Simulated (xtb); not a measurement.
# C3H2NSe− (SMILES C=C([Se-])C#N): GFN2-xTB

Aim: the energy change on altering one bond length of C3H2NSe− at GFN2-xTB, from 2 runs. 

The calculation is run with xtb 6.7.1.

### Step 1. The structure to begin with

C3H2NSe−: 7 atoms, total charge -1, spin state singlet. As SMILES, `C=C([Se-])C#N`. Geometry: a GFN2-xTB relaxation, a rough one for these elements and not checked as a minimum.

Bond lengths: C1–C2 1.339 Å, C2–Se3 1.890 Å, C2–C4 1.406 Å, C4–N5 1.151 Å, C1–H6 1.077 Å, C1–H7 1.081 Å. Angles: C1–C2–Se3 124.7°, C1–C2–C4 120.7°, Se3–C2–C4 114.7°, C2–C4–N5 179.2°, C2–C1–H6 120.9°, C2–C1–H7 121.4°, H6–C1–H7 117.7°.

### Step 2. Energy and forces at GFN2-xTB

in.coord

```
$coord angs
     0.0313000     0.2974700     1.0402600  C
     0.2771700    -0.2157300    -0.1713400  C
     1.7972200    -1.2476300    -0.6131500  Se
    -0.6194200    -0.0076900    -1.2340200  C
    -1.3439000     0.1526700    -2.1136500  N
     0.7141900     0.1386900     1.8571600  H
    -0.8565500     0.8822200     1.2347400  H
$end
```

Started as:

```console
$ xtb in.coord --grad --chrg -1 | tee run.log
```

Standard output:

```text
* xtb version 6.7.1
[...]
          :  # basis functions                  28          :
[...]
          :  # electrons                        26          :
[...]
          :  Hamiltonian                  GFN2-xTB          :
[...]
          :  net charge                         -1          :
          :  unpaired electrons                  0          :
[...]
   *** convergence criteria satisfied after 13 iterations ***
[...]
         ::                     SUMMARY                     ::
         :::::::::::::::::::::::::::::::::::::::::::::::::::::
         :: total energy             -13.724806105434 Eh    ::
         :: gradient norm              0.000662889493 Eh/a0 ::
         :: HOMO-LUMO gap              2.167748879985 eV    ::
         ::.................................................::
         :: SCC energy               -13.944001331659 Eh    ::
         :: -> isotropic ES            0.106999252454 Eh    ::
         :: -> anisotropic ES          0.005429755353 Eh    ::
         :: -> anisotropic XC          0.019970735613 Eh    ::
         :: -> dispersion             -0.005192685929 Eh    ::
         :: repulsion energy           0.219195226225 Eh    ::
         :: add. restraining           0.000000000000 Eh    ::
         :: total charge              -1.000000000000 e     ::
         :::::::::::::::::::::::::::::::::::::::::::::::::::::
[...]
        13        2.0000           -0.1964828              -5.3466 (HOMO)
        14                         -0.1168195              -3.1788 (LUMO)
[...]
     #   Z          covCN         q      C6AA      α(0)
     1   6 C        2.893    -0.094    30.363     9.034
     2   6 C        2.936     0.124    25.280     8.246
     3  34 Se       1.098    -0.865   257.202    28.100
     4   6 C        1.994     0.125    27.976     8.542
     5   7 N        0.911    -0.308    27.927     7.643
     6   1 H        0.926     0.027     2.627     2.535
     7   1 H        0.926    -0.009     3.226     2.809
[...]
molecular dipole:
                 x           y           z       tot (Debye)
 q only:       -2.190       1.836       1.789
   full:       -2.228       1.985       2.206       9.432
molecular quadrupole (traceless):
[...]
          | TOTAL ENERGY              -13.724806105434 Eh   |
          | GRADIENT NORM               0.000662889493 Eh/α |
          | HOMO-LUMO GAP               2.167748879985 eV   |
           -------------------------------------------------
[...]
```

Standard error:

```text
normal termination of xtb
```

Run time: 0.042 s. Hardware: 1 thread of Intel Xeon Platinum 8259CL at 2.50GHz (Skylake/Cascade Lake), shared host.

### Step 3. The distorted shape at the same level

mol.xyz

```xyz
7

C      0.47960     0.19345     1.57161
C      0.72547    -0.31975     0.36001
Se     2.24552    -1.35165    -0.08180
C     -0.61942    -0.00769    -1.23402
N     -1.34390     0.15267    -2.11365
H      1.16249     0.03467     2.38851
H     -0.40825     0.77820     1.76609
```

Started as:

```console
$ xtb mol.xyz --grad -c -1 --uhf 0 --json > run.log
```

Standard output:

```text
* xtb version 6.7.1
[...]
          :  # basis functions                  28          :
[...]
          :  # electrons                        26          :
[...]
          :  Hamiltonian                  GFN2-xTB          :
[...]
          :  net charge                         -1          :
          :  unpaired electrons                  0          :
[...]
   *** convergence criteria satisfied after 13 iterations ***
[...]
         ::                     SUMMARY                     ::
         :::::::::::::::::::::::::::::::::::::::::::::::::::::
         :: total energy             -13.622273093499 Eh    ::
         :: gradient norm              0.080222234829 Eh/a0 ::
         :: HOMO-LUMO gap              2.178345419162 eV    ::
         ::.................................................::
         :: SCC energy               -13.811299801778 Eh    ::
         :: -> isotropic ES            0.099811181261 Eh    ::
         :: -> anisotropic ES          0.008181399528 Eh    ::
         :: -> anisotropic XC          0.020361172955 Eh    ::
         :: -> dispersion             -0.004931934935 Eh    ::
         :: repulsion energy           0.189026708279 Eh    ::
         :: add. restraining           0.000000000000 Eh    ::
         :: total charge              -1.000000000000 e     ::
         :::::::::::::::::::::::::::::::::::::::::::::::::::::
[...]
        13        2.0000           -0.1973650              -5.3706 (HOMO)
        14                         -0.1173122              -3.1922 (LUMO)
[...]
     #   Z          covCN         q      C6AA      α(0)
     1   6 C        2.873    -0.102    30.560     9.062
     2   6 C        2.232     0.110    27.598     8.508
     3  34 Se       1.015    -0.790   254.150    27.937
     4   6 C        1.187     0.012    36.504    10.222
     5   7 N        0.910    -0.273    27.059     7.524
     6   1 H        0.926     0.042     2.422     2.434
     7   1 H        0.926     0.000     3.050     2.731
[...]
molecular dipole:
                 x           y           z       tot (Debye)
 q only:       -2.523       1.839       1.147
   full:       -2.518       1.921       1.428       8.830
molecular quadrupole (traceless):
[...]
          | TOTAL ENERGY              -13.622273093499 Eh   |
          | GRADIENT NORM               0.080222234829 Eh/α |
          | HOMO-LUMO GAP               2.178345419162 eV   |
           -------------------------------------------------
[...]
```

Standard error:

```text
normal termination of xtb
```

It took 0.038 s on 1 thread of Intel Xeon Platinum 8259CL at 2.50GHz (Skylake/Cascade Lake), shared host.

### Step 4. What came out

At GFN2-xTB:

```
                                                         quantity          value
                                        first shape: total energy   -13.72481 Eh
                                         first shape: HOMO energy       -5.35 eV
                                         first shape: LUMO energy       -3.18 eV
                                       first shape: HOMO–LUMO gap        2.17 eV
                                   first shape: dispersion energy  -13.63 kJ/mol
                            first shape: largest force on an atom     0.026 eV/Å
                      first shape: mean polarisability (D4 model)     66.9 bohr³
                                    distorted shape: total energy   -13.62227 Eh
                                     distorted shape: HOMO energy       -5.37 eV
                                     distorted shape: LUMO energy       -3.19 eV
                                   distorted shape: HOMO–LUMO gap        2.18 eV
                               distorted shape: dispersion energy  -12.95 kJ/mol
                        distorted shape: largest force on an atom     3.101 eV/Å
                  distorted shape: mean polarisability (D4 model)     68.4 bohr³
energy change with the C2–C4 bond stretched from 1.406 to 2.109 Å       2.790 eV
```

What this shows: With the C2–C4 bond stretched from 1.406 to 2.109 Å the energy rises by 2.79 eV (64 kcal/mol). Mulliken charges (first shape) run from -0.86 on Se3 to +0.13 on C4.
